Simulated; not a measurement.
# SiRuCl: from a guess to a relaxed structure, part 2 of 4

Where does this trial cell of SiRuCl go when cell and atoms are let free?

DFT PBE, scalar-relativistic, plane waves, PAW.

### 3 Rough relaxation on the coarse mesh

Input file input.yaml:

```yaml
crystal:
  lattice:
    - [4.2311074, 0.0, 0.0]
    - [-2.1155537, 3.66424649, 0.0]
    - [0.0, 0.0, 8.00238719]
  atoms:
    - { symbol: Si, position: [0.33333333, 0.66666667, 0.75] }
    - { symbol: Si, position: [0.66666667, 0.33333333, 0.25] }
    - { symbol: Ru, position: [0.0, 0.0, 0.0], spin: 1.0 }
    - { symbol: Ru, position: [0.0, 0.0, 0.5], spin: 1.0 }
    - { symbol: Cl, position: [0.33333333, 0.66666667, 0.25] }
    - { symbol: Cl, position: [0.66666667, 0.33333333, 0.75] }
basis:
  ecutwfc: 420
kpoints:
  mp_grid: { grid: [6, 6, 2] }
hamiltonian:
  xc: pbe
scf:
  occupations: { method: gaussian, width: 0.1 }
  lower_state_search: "off"
output:
  forces: true
  stress: true
  eigenvalues: true
  populations: true
magnetization:
  spin_polarized: true
relax:
  adjacent_minimum: "off"
  f_tol: 0.04
  max_steps: 70
  cell: { stress_tol: 0.4 }
```

Command:

```
dft run input.yaml --threads 1 --pin off --max-ram 2560MiB --backend cpu --events-out ev --progress --plain --runs-dir out
```

The log of the run:

```text
Warning: RAYON_NUM_THREADS=1 ignored (pool sized by the plan → 1); use --threads N
Engine: dft, aarch64-unknown-linux-gnu
Pseudopotentials: kind: paw
Pseudopotential: Si, paw, valence charge 4, recommended cutoff 420 eV (normal), Si.paw
Pseudopotential: Ru, paw, valence charge 16, recommended cutoff 420 eV (normal), Ru.paw
Pseudopotential: Cl, paw, valence charge 7, recommended cutoff 420 eV (normal), Cl.paw
Functional definition: PBE
  parameter kappa = 0.804
  parameter beta = 0.06672455060314922
  exchange = pbe_x(kappa = kappa, mu = beta*pi^2/3)
  correlation = pbe_c(beta = beta)
Crystal: 6 atoms, lattice volume = 124.068 Å³
Basis set: ecut = 420 eV, 2409 PW (Γ), exchange–correlation on 60×60×108 points (8 copies of the dense FFT grid, shifted against one another)
Bands: 34, of which v1, the nominal top of the filled ones, is band 27 counted from 1 (26 counted from 0)
Symmetry: 24 space group operations
Space group: P63/mmc (ITA 194), of the structure as read, at distance tolerance 5.0e-5 Å
Magnetic group: BNS 194.263 (UNI 1493), of the structure as read, at distance tolerance 5.0e-5 Å
k-points: 14 of 72
Non-local potential: Si, projectors of the file, l = 0: 2, l = 1: 2, l = 2: 2
Non-local potential: Ru, projectors of the file, l = 0: 3, l = 1: 2, l = 2: 2, l = 3: 1
Non-local potential: Cl, projectors of the file, l = 0: 2, l = 1: 2, l = 2: 2
PAW form: soft (Blöchl's): semilocal exchange-correlation on the pseudo side does not see the compensation charge
PAW one-centre angular grid: Si, 110 points (default); XC on 64 Gauss nodes
PAW one-centre angular grid: Ru, 590 points (default); XC on 64 Gauss nodes
PAW one-centre angular grid: Cl, 110 points (default); XC on 64 Gauss nodes
Initial density: superposition of atomic densities (chi_scale 0.1, normalization cell, long waves kept (reshape's long-wave potential 0.01 eV rms))
Starting moments: Σ|m| = 2 μB on 2 of 6 sites
Initial wavefunctions: pseudopotential atomic-orbital guess
Functional: x = pbe(κ = 0.804, μ = 0.2195149727645171), c = pbe(β = 0.06672455060314922)
SCF iter   1: F=—  HF=-15180.523715 eV  |F-HF|=—  |Δ(HF+E_count)|=         —  Δρ=5.17e-2 (↑3.52e-2 ↓5.17e-2)  dr2=1.91e1  dr2_m=1.97e-1  M=1.411 μB ∫|m|=1.599 μB  β_m=0.30  ethr=3.10e-3  ⟨swp⟩=5.6  Hψ=3648  notcnv=0
preconditioner: auto → Kerker (q_TF=auto, 2.375 Å⁻¹)  [metal: Δε(μ)=0.038 eV  Ē_g=5.990 eV  σ=0.100 eV  W_gap=0.21  n_scr=36 (ndim 8)  ℏωp=20.6 eV  f_vac=0.000  D(μ)=7.97/eV (n_scr^D=80)]
spin=Collinear: Kerker preconditioning applied to the charge; magnetization (m = ρ↑ − ρ↓) channel mixes plain (no charge-response kernel on spin).
SCF iter   2: F=—  HF=-15178.425670 eV  |F-HF|=—  |Δ(HF+E_count)|=    2.10e0  Δρ=1.56e-2 (↑1.56e-2 ↓1.50e-2)  dr2=1.32e0  dr2_m=7.28e-2  M=2.207 μB ∫|m|=2.425 μB  β_m=1.00  ethr=3.10e-3  ⟨swp⟩=3.0  Hψ=1908  notcnv=0  defer=48
SCF iter   3: F=—  HF=-15178.352319 eV  |F-HF|=—  |Δ(HF+E_count)|=   7.34e-2  Δρ=1.24e-2 (↑8.21e-3 ↓1.24e-2)  dr2=5.39e-1  dr2_m=5.41e-2  M=2.680 μB ∫|m|=2.993 μB  β_m=1.00  ethr=2.45e-3  ⟨swp⟩=2.2  Hψ=1278  notcnv=0  defer=21
SCF iter   4: F=—  HF=-15178.269074 eV  |F-HF|=—  |Δ(HF+E_count)|=   8.32e-2  Δρ=5.05e-3 (↑5.05e-3 ↓4.09e-3)  dr2=6.65e-2  dr2_m=1.17e-2  M=2.881 μB ∫|m|=3.248 μB  β_m=1.00  ethr=9.98e-4  ⟨swp⟩=2.0  Hψ=1543  notcnv=0  defer=21
SCF iter   5: F=—  HF=-15178.289088 eV  |F-HF|=—  |Δ(HF+E_count)|=   2.00e-2  Δρ=8.10e-3 (↑3.08e-3 ↓8.10e-3)  dr2=1.28e-1  dr2_m=2.46e-2  M=3.258 μB ∫|m|=3.615 μB  β_m=1.00  ethr=1.23e-4  ⟨swp⟩=2.2  Hψ=1471  notcnv=0  defer=20
SCF iter   6: F=—  HF=-15178.292964 eV  |F-HF|=—  |Δ(HF+E_count)|=   3.88e-3  Δρ=2.91e-3 (↑1.74e-3 ↓2.91e-3)  dr2=1.15e-2  dr2_m=3.72e-3  M=3.403 μB ∫|m|=3.756 μB  β_m=1.00  ethr=1.23e-4  ⟨swp⟩=2.3  Hψ=1423  notcnv=0  defer=20
SCF iter   7: F=—  HF=-15178.305982 eV  |F-HF|=—  |Δ(HF+E_count)|=   1.30e-2  Δρ=3.43e-3 (↑1.33e-3 ↓3.43e-3)  dr2=2.11e-2  dr2_m=3.92e-3  M=3.564 μB ∫|m|=3.900 μB  β_m=1.00  ethr=2.14e-5  ⟨swp⟩=2.3  Hψ=1465  notcnv=0  defer=20
SCF iter   8: F=—  HF=-15178.313671 eV  |F-HF|=—  |Δ(HF+E_count)|=   7.69e-3  Δρ=1.23e-3 (↑1.09e-3 ↓1.23e-3)  dr2=1.02e-2  dr2_m=9.82e-5  M=3.556 μB ∫|m|=3.892 μB  β_m=0.30  ethr=2.14e-5  ⟨swp⟩=2.2  Hψ=1327  notcnv=0  defer=20
SCF iter   9: F=—  HF=-15178.319855 eV  |F-HF|=—  |Δ(HF+E_count)|=   6.18e-3  Δρ=2.14e-3 (↑9.44e-4 ↓2.14e-3)  dr2=5.18e-3  dr2_m=2.35e-3  M=3.685 μB ∫|m|=4.003 μB  β_m=1.00  ethr=1.90e-5  ⟨swp⟩=1.7  Hψ=1103  notcnv=0  defer=17
SCF iter  10: F=—  HF=-15178.323446 eV  |F-HF|=—  |Δ(HF+E_count)|=   3.59e-3  Δρ=1.87e-3 (↑7.29e-4 ↓1.87e-3)  dr2=5.19e-3  dr2_m=1.50e-3  M=3.792 μB ∫|m|=4.092 μB  β_m=1.00  ethr=9.59e-6  ⟨swp⟩=1.5  Hψ=1031  notcnv=0  defer=17
SCF iter  11: F=—  HF=-15178.325975 eV  |F-HF|=—  |Δ(HF+E_count)|=   2.53e-3  Δρ=5.36e-4 (↑5.36e-4 ↓4.07e-4)  dr2=1.02e-4  dr2_m=2.39e-4  M=3.834 μB ∫|m|=4.123 μB  β_m=1.00  ethr=9.59e-6  ⟨swp⟩=2.0  Hψ=1149  notcnv=0  defer=17
SCF iter  12: F=—  HF=-15178.328569 eV  |F-HF|=—  |Δ(HF+E_count)|=   2.59e-3  Δρ=1.64e-3 (↑6.50e-4 ↓1.64e-3)  dr2=4.09e-3  dr2_m=1.09e-3  M=3.926 μB ∫|m|=4.200 μB  β_m=1.00  ethr=1.89e-7  ⟨swp⟩=2.0  Hψ=1747  notcnv=0  defer=17
SCF iter  13: F=—  HF=-15178.329770 eV  |F-HF|=—  |Δ(HF+E_count)|=   1.20e-3  Δρ=7.99e-4 (↑3.68e-4 ↓7.99e-4)  dr2=6.55e-4  dr2_m=3.45e-4  M=3.980 μB ∫|m|=4.242 μB  β_m=1.00  ethr=1.89e-7  ⟨swp⟩=2.2  Hψ=1747  notcnv=0  defer=17
SCF iter  14: F=—  HF=-15178.331785 eV  |F-HF|=—  |Δ(HF+E_count)|=   2.02e-3  Δρ=2.11e-3 (↑8.16e-4 ↓2.11e-3)  dr2=1.07e-2  dr2_m=1.24e-3  M=4.080 μB ∫|m|=4.327 μB  β_m=1.00  ethr=1.89e-7  ⟨swp⟩=2.0  Hψ=1734  notcnv=0  defer=17
SCF iter  15: F=—  HF=-15178.335737 eV  |F-HF|=—  |Δ(HF+E_count)|=   3.95e-3  Δρ=3.91e-3 (↑1.72e-3 ↓3.91e-3)  dr2=4.88e-2  dr2_m=3.04e-3  M=4.240 μB ∫|m|=4.464 μB  β_m=1.00  ethr=1.89e-7  ⟨swp⟩=2.0  Hψ=1754  notcnv=0  defer=17
SCF iter  16: F=—  HF=-15178.338015 eV  |F-HF|=—  |Δ(HF+E_count)|=   2.28e-3  Δρ=4.37e-3 (↑2.17e-3 ↓4.37e-3)  dr2=7.35e-2  dr2_m=2.79e-3  M=4.399 μB ∫|m|=4.599 μB  β_m=1.00  ethr=1.89e-7  ⟨swp⟩=2.0  Hψ=1783  notcnv=0  defer=18
SCF iter  17: F=—  HF=-15178.342395 eV  |F-HF|=—  |Δ(HF+E_count)|=   4.38e-3  Δρ=5.42e-3 (↑2.95e-3 ↓5.42e-3)  dr2=1.25e-1  dr2_m=3.41e-3  M=4.573 μB ∫|m|=4.751 μB  β_m=1.00  ethr=1.89e-7  ⟨swp⟩=2.0  Hψ=1736  notcnv=0  defer=18
SCF iter  18: F=—  HF=-15178.345905 eV  |F-HF|=—  |Δ(HF+E_count)|=   3.51e-3  Δρ=6.01e-3 (↑3.61e-3 ↓6.01e-3)  dr2=1.73e-1  dr2_m=3.11e-3  M=4.739 μB ∫|m|=4.900 μB  β_m=1.00  ethr=1.89e-7  ⟨swp⟩=2.0  Hψ=1727  notcnv=0  defer=18
SCF iter  19: F=—  HF=-15178.349925 eV  |F-HF|=—  |Δ(HF+E_count)|=   4.02e-3  Δρ=6.56e-3 (↑4.33e-3 ↓6.56e-3)  dr2=2.29e-1  dr2_m=2.62e-3  M=4.888 μB ∫|m|=5.036 μB  β_m=1.00  ethr=1.89e-7  ⟨swp⟩=2.0  Hψ=1729  notcnv=0  defer=18
SCF iter  20: F=—  HF=-15178.354165 eV  |F-HF|=—  |Δ(HF+E_count)|=   4.24e-3  Δρ=7.00e-3 (↑5.06e-3 ↓7.00e-3)  dr2=2.87e-1  dr2_m=1.91e-3  M=5.010 μB ∫|m|=5.151 μB  β_m=1.00  ethr=1.89e-7  ⟨swp⟩=2.0  Hψ=1737  notcnv=0  defer=18
SCF iter  21: F=—  HF=-15178.357332 eV  |F-HF|=—  |Δ(HF+E_count)|=   3.17e-3  Δρ=7.17e-3 (↑5.69e-3 ↓7.17e-3)  dr2=3.33e-1  dr2_m=1.09e-3  M=5.097 μB ∫|m|=5.236 μB  β_m=0.30  ethr=1.89e-7  ⟨swp⟩=2.0  Hψ=1725  notcnv=0  defer=18
Mixer restart at iter 21: flushing history
spin-set hold released at iteration 21 (site moments' squared step at or under half its running peak, from the soft ceiling on): the magnetisation degrees of freedom join the quasi-Newton model from the next iteration; the mixer history was flushed
SCF iter  22: F=—  HF=-15178.327123 eV  |F-HF|=—  |Δ(HF+E_count)|=   3.02e-2  Δρ=4.23e-3 (↑3.37e-3 ↓4.23e-3)  dr2=1.07e-2  dr2_m=8.55e-3  M=4.791 μB ∫|m|=4.937 μB  β_m=0.29  ethr=1.89e-7  ⟨swp⟩=3.7  Hψ=2644  notcnv=0  defer=18
SCF iter  23: F=—  HF=-15178.328164 eV  |F-HF|=—  |Δ(HF+E_count)|=   1.04e-3  Δρ=3.09e-3 (↑2.65e-3 ↓3.09e-3)  dr2=4.63e-3  dr2_m=5.57e-3  M=4.771 μB ∫|m|=4.918 μB  β_m=0.26  ethr=1.89e-7  ⟨swp⟩=2.0  Hψ=1931  notcnv=0  defer=18
SCF iter  24: F=—  HF=-15178.330033 eV  |F-HF|=—  |Δ(HF+E_count)|=   1.87e-3  Δρ=2.20e-3 (↑1.81e-3 ↓2.20e-3)  dr2=1.56e-3  dr2_m=3.45e-3  M=4.707 μB ∫|m|=4.857 μB  β_m=0.53  ethr=1.89e-7  ⟨swp⟩=2.0  Hψ=1729  notcnv=0  defer=18
SCF iter  25: F=—  HF=-15178.333129 eV  |F-HF|=—  |Δ(HF+E_count)|=   3.10e-3  Δρ=8.01e-4 (↑6.68e-4 ↓8.01e-4)  dr2=7.65e-5  dr2_m=6.03e-4  M=4.539 μB ∫|m|=4.703 μB  β_m=0.75  ethr=1.89e-7  ⟨swp⟩=3.0  Hψ=1930  notcnv=0  defer=18
SCF iter  26: F=—  HF=-15178.334040 eV  |F-HF|=—  |Δ(HF+E_count)|=   9.11e-4  Δρ=2.68e-4 (↑1.16e-4 ↓2.68e-4)  dr2=4.53e-5  dr2_m=3.27e-5  M=4.386 μB ∫|m|=4.569 μB  β_m=0.88  ethr=1.42e-7  ⟨swp⟩=2.6  Hψ=1931  notcnv=0  defer=18
SCF iter  27: F=—  HF=-15178.334113 eV  |F-HF|=—  |Δ(HF+E_count)|=   7.30e-5  Δρ=1.84e-4 (↑4.46e-5 ↓1.84e-4)  dr2=1.41e-5  dr2_m=1.20e-5  M=4.357 μB ∫|m|=4.545 μB  β_m=0.94  ethr=8.39e-8  ⟨swp⟩=2.0  Hψ=1682  notcnv=0  defer=18
SCF iter  28: F=—  HF=-15178.334156 eV  |F-HF|=—  |Δ(HF+E_count)|=   4.29e-5  Δρ=5.85e-5 (↑2.04e-5 ↓5.85e-5)  dr2=4.29e-6  dr2_m=1.23e-6  M=4.325 μB ∫|m|=4.521 μB  β_m=0.97  ethr=2.60e-8  ⟨swp⟩=2.1  Hψ=1730  notcnv=0  defer=18
SCF iter  29: F=—  HF=-15178.334158 eV  |F-HF|=—  |Δ(HF+E_count)|=   2.31e-6  Δρ=1.70e-5 (↑6.29e-6 ↓1.70e-5)  dr2=1.88e-7  dr2_m=8.74e-8  M=4.324 μB ∫|m|=4.522 μB  β_m=0.98  ethr=7.95e-9  ⟨swp⟩=2.0  Hψ=1603  notcnv=0  defer=18
SCF iter  30: F=-15178.334159 eV  HF=-15178.334159 eV  |F-HF|=1.19e-8  |Δ(HF+E_count)|=   2.89e-7  Δρ=4.39e-6 (↑1.87e-6 ↓4.39e-6)  dr2=3.83e-8  dr2_m=5.56e-9  M=4.323 μB ∫|m|=4.520 μB  ethr=1.85e-10  ⟨swp⟩=6.8  Hψ=4085  notcnv=0
SCF 1 converged in 30 iterations: F = -15178.334159 eV  dr2 = 3.83e-8
relax step   1: F+E_penalty+E_count = -15178.33415861 eV  Δ(F+E_penalty+E_count) = +0.000e0 eV  max|allowed force component| = 8.882e-16 eV/Å  Δτ_max = 0.0000 Å  P = -4.494 GPa  Ω = 124.068 Å³  (30 SCF iters, dr2 threshold 1.00e-7 eV, accepted)
[... from here on, the SCF cycles and remarks between the steps are left out ...]
relax step   2: F+E_penalty+E_count = -15178.89753611 eV  Δ(F+E_penalty+E_count) = -5.634e-1 eV  max|allowed force component| = 4.318e-16 eV/Å  Δτ_max = 0.0000 Å  P = -6.219 GPa  Ω = 118.457 Å³  energy of the carried Pulay correction = +6.694e-4 eV  (11 SCF iters, dr2 threshold 6.00e-7 eV, accepted)
relax step   3: F+E_penalty+E_count = -15179.51409141 eV  Δ(F+E_penalty+E_count) = -6.166e-1 eV  max|allowed force component| = 1.042e-15 eV/Å  Δτ_max = 0.0000 Å  P = -6.076 GPa  Ω = 112.014 Å³  energy of the carried Pulay correction = +1.511e-3 eV  (9 SCF iters, dr2 threshold 6.00e-7 eV, accepted)
relax step   4: F+E_penalty+E_count = -15180.11566840 eV  Δ(F+E_penalty+E_count) = -6.016e-1 eV  max|allowed force component| = 2.961e-16 eV/Å  Δτ_max = 0.0000 Å  P = -5.767 GPa  Ω = 105.569 Å³  energy of the carried Pulay correction = +2.412e-3 eV  (10 SCF iters, dr2 threshold 6.00e-7 eV, accepted)
relax step   5: F+E_penalty+E_count = -15180.63303272 eV  Δ(F+E_penalty+E_count) = -5.174e-1 eV  max|allowed force component| = 8.080e-16 eV/Å  Δτ_max = 0.0000 Å  P = -3.491 GPa  Ω = 99.064 Å³  energy of the carried Pulay correction = +3.385e-3 eV  (8 SCF iters, dr2 threshold 6.00e-7 eV, accepted)
relax step   6: F+E_penalty+E_count = -15180.95107614 eV  Δ(F+E_penalty+E_count) = -3.180e-1 eV  max|allowed force component| = 3.022e-16 eV/Å  Δτ_max = 0.0000 Å  P = -0.623 GPa  Ω = 93.921 Å³  energy of the carried Pulay correction = +4.173e-3 eV  (9 SCF iters, dr2 threshold 6.00e-7 eV, accepted)
relax step   7: F+E_penalty+E_count = -15181.05516867 eV  Δ(F+E_penalty+E_count) = -1.041e-1 eV  max|allowed force component| = 2.282e-16 eV/Å  Δτ_max = 0.0000 Å  P = +1.227 GPa  Ω = 93.978 Å³  energy of the carried Pulay correction = +4.051e-3 eV  (8 SCF iters, dr2 threshold 6.00e-7 eV, accepted)
relax step   8: F+E_penalty+E_count = -15181.04071492 eV  Δ(F+E_penalty+E_count) = +1.445e-2 eV  max|allowed force component| = 1.480e-16 eV/Å  Δτ_max = 0.0000 Å  P = +1.179 GPa  Ω = 98.705 Å³  energy of the carried Pulay correction = +3.091e-3 eV  (10 SCF iters, dr2 threshold 6.00e-7 eV, rejected (line search))
relax step   9: F+E_penalty+E_count = -15181.08259061 eV  Δ(F+E_penalty+E_count) = -2.742e-2 eV  max|allowed force component| = 5.181e-16 eV/Å  Δτ_max = 0.0000 Å  P = -0.632 GPa  Ω = 97.518 Å³  energy of the carried Pulay correction = +3.382e-3 eV  (12 SCF iters, accepted)
relax step  10: F+E_penalty+E_count = -15181.08527143 eV  Δ(F+E_penalty+E_count) = -2.681e-3 eV  max|allowed force component| = 3.762e-16 eV/Å  Δτ_max = 0.0000 Å  P = -0.107 GPa  Ω = 96.822 Å³  energy of the carried Pulay correction = +3.494e-3 eV  (7 SCF iters, dr2 threshold 6.00e-7 eV, accepted)
relax step  11: F+E_penalty+E_count = -15181.08395068 eV  Δ(F+E_penalty+E_count) = +1.321e-3 eV  max|allowed force component| = 3.084e-16 eV/Å  Δτ_max = 0.0000 Å  P = -0.101 GPa  Ω = 96.822 Å³  stress off target by 1.05e-1 GPa  SCF on the basis re-selected at this cell (its energy is not comparable with the rows above)  (5 SCF iters)
basis re-selected at this cell: Δ(F+E_penalty+E_count) = +1.321e-3 eV, ΔP = +0.005 GPa vs the last step (what re-selecting the basis moved, of the pressure what is left beyond the Pulay correction that the steps carried, after the strain that the cell walked since its last selection, with what the two solves' SCF thresholds leave and, on support functions, any second-order correction that the steps lacked; it is no measure of the basis error at this ecutwfc). The dense FFT grid was sized anew with the basis: this SCF ran on 30×30×40 points, the steps before it on 30×30×54, so part of this shift can come from that change (see relax.cell in the input reference). This SCF's stress stands 1.05e-1 GPa from its target on what of the cell is left free (relax.cell.stress_tol is 4.00e-1 GPa) and its largest allowed force component is 3.08e-16 eV/Å (relax.f_tol is 4.00e-2 eV/Å): within both
SCF converged after 5 iterations
Magnetization: 2.4880 μB (28.2440 up, 25.7560 down)
Absolute magnetization: 2.7373 μB (∫|ρ↑−ρ↓|, with the PAW one-centre terms)
Spin contamination: 0.0789 ħ² per cell (⟨S²⟩ above its minimum at these occupations)
Per-site moments (μB) at R_I (Å): [(-0.025435504974733854, 1.0578186151420308), (-0.0254355049747338, 1.0578186151420308), (1.1631075677226352, 1.1688031049913052), (1.1631075677226361, 1.1688031049913052), (0.06903497255001866, 1.0578186151420308), (0.0690349725500187, 1.0578186151420308)]
Free energy (F): -15181.083951 eV
Harris-Foulkes:  -15181.083951 eV  (|F-HF|=2.15e-9)
Internal energy: -15181.041174 eV  (E = F + TS)
E sigma→0 (E₀):  -15181.062562 eV
Entropy (-TS):   -0.042777 eV (-7.129 meV/atom)
Fermi energy:    12.895779 eV
--- Per-component energies (eV) ---
  E_band       = -302.087903
  E_kinetic    = 1432.320908
  E_local      = -4353.454253  (includes V_loc(G=0)·N_el)
  E_nonlocal   = 805.528600
  E_hartree    = 1534.883937
  E_xc         = -702.656667
  E_vxc        = -811.676071  (∫ρ·V_xc dr)
  E_paw        = -9266.301480  (= ΣΔE_a)
  E_vpaw       = -444.574856  (= ΣTr[D̂ρ^β])
  E_aug_tail   = -0.000142  (compensation charges beyond the density's cutoff)
  E_ewald      = -4631.362078
  E_smearing   = -0.042777  (= −TS)
  E_closure    = 0.000000  (closes the sum)
  Σ components = -15181.083951   (vs F -15181.083951, Δ=0.00e0)
--- Forces (eV/Å), atoms counted from 1 ---
  atom   1  Si     0.00000000     0.00000000    -0.00000000
  atom   2  Si    -0.00000000    -0.00000000     0.00000000
  atom   3  Ru    -0.00000000    -0.00000000    -0.00000000
  atom   4  Ru     0.00000000    -0.00000000     0.00000000
  atom   5  Cl     0.00000000     0.00000000     0.00000000
  atom   6  Cl    -0.00000000    -0.00000000    -0.00000000
  max |Σ_I F_I| component: 1.48e-16 eV/Å
--- Stress (GPa, compression-positive) ---
       -0.099202      -0.000000       0.000000
       -0.000000      -0.099202       0.000000
        0.000000       0.000000      -0.105476
  P = ⅓ Tr σ = -0.1013 GPa (-1.013 kbar)
--- Band table (eV; the first three rows and the last of 28) ---
  k-point 0 ↑: bands = ["-59.6454", "-59.6157", "-29.8930", "-29.6952", "-29.6952", "-29.6609", "-29.6609", "-29.5688", "-5.3342", "-4.5588", "4.5608", "5.4966", "5.4966", "6.1152", "6.3856", "6.9061", "6.9061", "7.8426", "8.9812", "8.9812", "9.4178", "10.7863", "10.7863", "12.2597", "12.2597", "12.2781", "12.2781", "12.4985", "12.4985", "13.3866", "15.3635", "16.3244", "16.9003", "16.9003"]
[... 3 lines left out ...]
--- Relaxed structure (10 steps of the walk, 9 accepted, 1 SCFs on fresh bases) ---
  F+E_penalty+E_count = -15181.08395068 eV   max|allowed force component| = 3.084e-16 eV/Å   (the final SCF, on the basis selected at the relaxed cell)
  cell:  # Å, volume = 96.8219 Å³
    - [4.441686270589445, -4.738124147006977e-33, 0.0]
    - [-2.2208431352947224, 3.846613145971021, -1.6036025268752362e-33]
    - [0.0, -3.296117408743588e-33, 5.6669241454123895]
  atoms:
    - { symbol: Si, position: [0.33333333333333337, 0.6666666666666667, 0.75] }
    - { symbol: Si, position: [0.6666666666666667, 0.33333333333333337, 0.25000000000000006] }
    - { symbol: Ru, position: [5.846839195965194e-34, 2.7101277975418756e-34, -9.415022739425509e-37] }
    - { symbol: Ru, position: [8.65610773995548e-34, 1.583919135007808e-33, 0.5000000000000001] }
    - { symbol: Cl, position: [0.33333333333333337, 0.6666666666666667, 0.25000000000000006] }
    - { symbol: Cl, position: [0.6666666666666667, 0.33333333333333337, 0.75] }
--- Löwdin populations: 6 sites ---
  site symbol       q [e]    m [muB]
     0     Si      3.9298    -0.0683
     1     Si      3.9298    -0.0683
     2     Ru     15.9242     1.2470
     3     Ru     15.9242     1.2470
     4     Cl      6.9071     0.0747
     5     Cl      6.9071     0.0747
  spilling = 0.008847 (of n_electrons = 54.000000)
```

Wall time 1.8 min (1 thread of Arm Neoverse V1, shared host); peak memory 0.44 GiB.

The steps of the relaxation:

| step | E - E(step 1) (eV/cell) | largest force component (eV/Å) | pressure (GPa) | volume (Å³) |
| --- | --- | --- | --- | --- |
| 1 | 0.0000 | 0.0000 | -4.49 | 124.07 |
| 2 | -0.5634 | 0.0000 | -6.22 | 118.46 |
| 3 | -1.1799 | 0.0000 | -6.08 | 112.01 |
| 4 | -1.7815 | 0.0000 | -5.77 | 105.57 |
| 5 | -2.2989 | 0.0000 | -3.49 | 99.06 |
| 6 | -2.6169 | 0.0000 | -0.62 | 93.92 |
| 7 | -2.7210 | 0.0000 | 1.23 | 93.98 |
| 8 | -2.7066 | 0.0000 | 1.18 | 98.71 |
| 9 | -2.7484 | 0.0000 | -0.63 | 97.52 |
| 10 | -2.7511 | 0.0000 | -0.11 | 96.82 |
| 11 | -2.7498 | 0.0000 | -0.10 | 96.82 |

Step 1 is the start. Step 11 repeats the geometry before it on a plane-wave basis chosen anew for that cell, so its energy need not be comparable with the rows above. Step 8 was tried and not accepted.

|  | before | after | change |
| --- | --- | --- | --- |
| a (Å) | 4.231 | 4.442 | +5.0 % |
| b (Å) | 4.231 | 4.442 | +5.0 % |
| c (Å) | 8.002 | 5.667 | -29.2 % |
| volume (Å³/atom) | 20.68 | 16.14 | -22.0 % |
| shortest distance (Å) | 2.443 | 2.564 | +5.0 % |
| space group (0.01 Å) | P6_3/mmc | P6_3/mmc | same |

The run keeps the 24 symmetry operations of the start, so it could not have lowered the symmetry.

By site:

```
atom  moment in the atom's sphere (μB)  Löwdin electrons
 Si1                             -0.03              3.93
 Si2                             -0.03              3.93
 Ru3                              1.16             15.92
 Ru4                              1.16             15.92
 Cl5                              0.07              6.91
 Cl6                              0.07              6.91
```

The Löwdin counts miss 0.48 of the 54 electrons, which the atomic orbitals do not span, so they are no charges.

[end of part 2 of 4]
